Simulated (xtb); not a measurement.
# Two attempts at CrNCl3 (SMILES [N]#[Cr]([Cl])([Cl])[Cl])

Wanted: the energy of CrNCl3, GFN1-xTB.

The calculation is run with xtb 6.7.1.

5 further runs of the same task are left out: 4 that didn't finish, 1 set aside as unsound or not needed.

## Step 1: Starting point

CrNCl3 has 5 atoms, charge 0, and is taken as a singlet. SMILES: `[N]#[Cr]([Cl])([Cl])[Cl]`. Geometry: a GFN2-xTB relaxation, a rough one for these elements and not checked as a minimum.

Bond lengths: Cr1–N2 1.619 Å, Cr1–Cl3 2.050 Å, Cr1–Cl4 2.050 Å, Cr1–Cl5 2.050 Å. Angles: N2–Cr1–Cl3 106.8°, N2–Cr1–Cl4 106.7°, N2–Cr1–Cl5 106.7°, Cl3–Cr1–Cl4 112.0°, Cl3–Cr1–Cl5 112.1°, Cl4–Cr1–Cl5 112.0°.

## Step 2: The input as first written

Input file start.xyz:

```xyz
5

Cr     0.00021000    -0.00040000     0.03063000
N      0.00740000    -0.01400000     1.64953000
Cl     1.96078000     0.00952000    -0.56902000
Cl    -0.98803000     1.70255000    -0.54104000
Cl    -0.98037000    -1.69767000    -0.57010000
```

The run is started by

```sh
xtb --gfn 1 --sp --iterations 5 --chrg 0 -- start.xyz | tee xtb.out
```

Standard output:

```text
* xtb version 6.7.1
   ID    Z sym.   atoms
    1   24 Cr     1
    2    7 N      2
    3   17 Cl     3-5

           -------------------------------------------------
          |                Calculation Setup                |
           -------------------------------------------------

          program call               : xtb --gfn 1 --sp --iterations 5 --chrg 0 -- start.xyz
          coordinate file            : start.xyz
          omp threads                :                     1

           -------------------------------------------------
          |                 G F N 1 - x T B                 |
           -------------------------------------------------

[... 2 lines left out ...]
        zeta-weighting                 0.000000
[... 33 lines left out ...]
          :  -> SCF convergence          0.1000000E-05 Eh   :
          :  -> wf. convergence          0.2000000E-04 e    :
[... 12 lines left out ...]
   *** convergence criteria cannot be satisfied within 5 iterations ***
[... 1 line left out ...]
         #    Occupation            Energy/Eh            Energy/eV
      -------------------------------------------------------------
         1        2.0000           -3.0986806             -84.3194
       ...           ...                  ...                  ...
        10        2.0000           -0.9243337             -25.1524
        11        2.0000           -0.8832728             -24.0351
        12        2.0000           -0.8832509             -24.0345
[... 8 lines of this table left out ...]
        21                         -0.3906870             -10.6311
       ...                                ...                  ...
        40                          0.5063883              13.7795
      -------------------------------------------------------------
                  HL-Gap            0.0000027 Eh            0.0001 eV
             Fermi-level           -0.6240319 Eh          -16.9808 eV

 SCC (total)                   0 d,  0 h,  0 min,  0.011 sec
 SCC setup                      ...        0 min,  0.000 sec (  0.899%)
 Dispersion                     ...        0 min,  0.000 sec (  0.308%)
 classical contributions        ...        0 min,  0.000 sec (  0.194%)
 integral evaluation            ...        0 min,  0.003 sec ( 29.312%)
 iterations                     ...        0 min,  0.002 sec ( 17.724%)
 molecular gradient             ...        0 min,  0.005 sec ( 49.380%)
 printout                       ...        0 min,  0.000 sec (  2.056%)

########################################################################
[ERROR] Program stopped due to fatal error
-3- Single point calculation terminated
-2- xtb_calculator_singlepoint: Electronic structure method terminated
-1- scf: Self consistent charge iterator did not converge
########################################################################
```

Standard error:

```text
ERROR STOP
Error termination. Backtrace:
abnormal termination of xtb
```

Run time: 0.089 s. Hardware: 1 thread of Intel Xeon at 2.50GHz (Skylake/Cascade Lake), shared host.

## Step 3: Reading the log

The iterations ended before the threshold was met.

The telling line is `1- scf: Self consistent charge iterator did not converge`. In place of `xtb --gfn 1 --sp --iterations 5 --chrg 0 -- start.xyz | tee xtb.out` the sound input has `xtb input.xyz --chrg 0 --uhf 0 --iterations 250 --gfn 1 | tee out.txt`. 

## Step 4: The mended input

Input file input.xyz:

```xyz
5

Cr     0.00021000    -0.00040000     0.03063000
N      0.00740000    -0.01400000     1.64953000
Cl     1.96078000     0.00952000    -0.56902000
Cl    -0.98803000     1.70255000    -0.54104000
Cl    -0.98037000    -1.69767000    -0.57010000
```

The run is started by

```sh
xtb input.xyz --chrg 0 --uhf 0 --iterations 250 --gfn 1 | tee out.txt
```

Standard output:

```text
* xtb version 6.7.1
[...]
          :  # basis functions                  44          :
[...]
          :  # electrons                        32          :
[...]
          :  Hamiltonian                  GFN1-xTB          :
[...]
          :  net charge                          0          :
          :  unpaired electrons                  0          :
[...]
   *** convergence criteria satisfied after 26 iterations ***
[...]
         ::                     SUMMARY                     ::
         :::::::::::::::::::::::::::::::::::::::::::::::::::::
         :: total energy             -17.836316817766 Eh    ::
         :: gradient norm              0.043425439961 Eh/a0 ::
         :: HOMO-LUMO gap              1.996636395508 eV    ::
         ::.................................................::
         :: SCC energy               -17.906116554119 Eh    ::
         :: -> electrostatic           0.057175909709 Eh    ::
         :: repulsion energy           0.072918753020 Eh    ::
         :: dispersion energy         -0.003119016667 Eh    ::
         :: halogen bond corr.         0.000000000000 Eh    ::
         :: add. restraining           0.000000000000 Eh    ::
         :: total charge               0.000000000000 e     ::
         :::::::::::::::::::::::::::::::::::::::::::::::::::::
[...]
        16        2.0000           -0.4809594             -13.0876 (HOMO)
        17                         -0.4075843             -11.0909 (LUMO)
[...]
     #   Z sym  total        # sym  WBO       # sym  WBO       # sym  WBO
 ---------------------------------------------------------------------------
     1  24 Cr   6.961 --     2 N    2.995     5 Cl   1.322     4 Cl   1.322
                             3 Cl   1.322
     2   7 N    3.346 --     1 Cr   2.995     5 Cl   0.117     3 Cl   0.117
                             4 Cl   0.117
     3  17 Cl   1.566 --     1 Cr   1.322     2 N    0.117
     4  17 Cl   1.566 --     1 Cr   1.322     2 N    0.117
     5  17 Cl   1.566 --     1 Cr   1.322     2 N    0.117
 ---------------------------------------------------------------------------
[...]
          | TOTAL ENERGY              -17.836316817766 Eh   |
          | GRADIENT NORM               0.043425439961 Eh/α |
          | HOMO-LUMO GAP               1.996636395508 eV   |
           -------------------------------------------------
[...]
```

Standard error:

```text
normal termination of xtb
```

It took 0.081 s on 1 thread of Intel Xeon at 2.50GHz (Skylake/Cascade Lake), shared host.

## Step 5: What came out

At GFN1-xTB:

```
         quantity         value
     total energy  -17.83632 Eh
    dipole moment        3.46 D
      HOMO energy     -13.09 eV
      LUMO energy     -11.09 eV
    HOMO–LUMO gap       2.00 eV
dispersion energy  -8.19 kJ/mol
```

Mulliken charges run from -0.25 on N2 to +0.39 on Cr1.
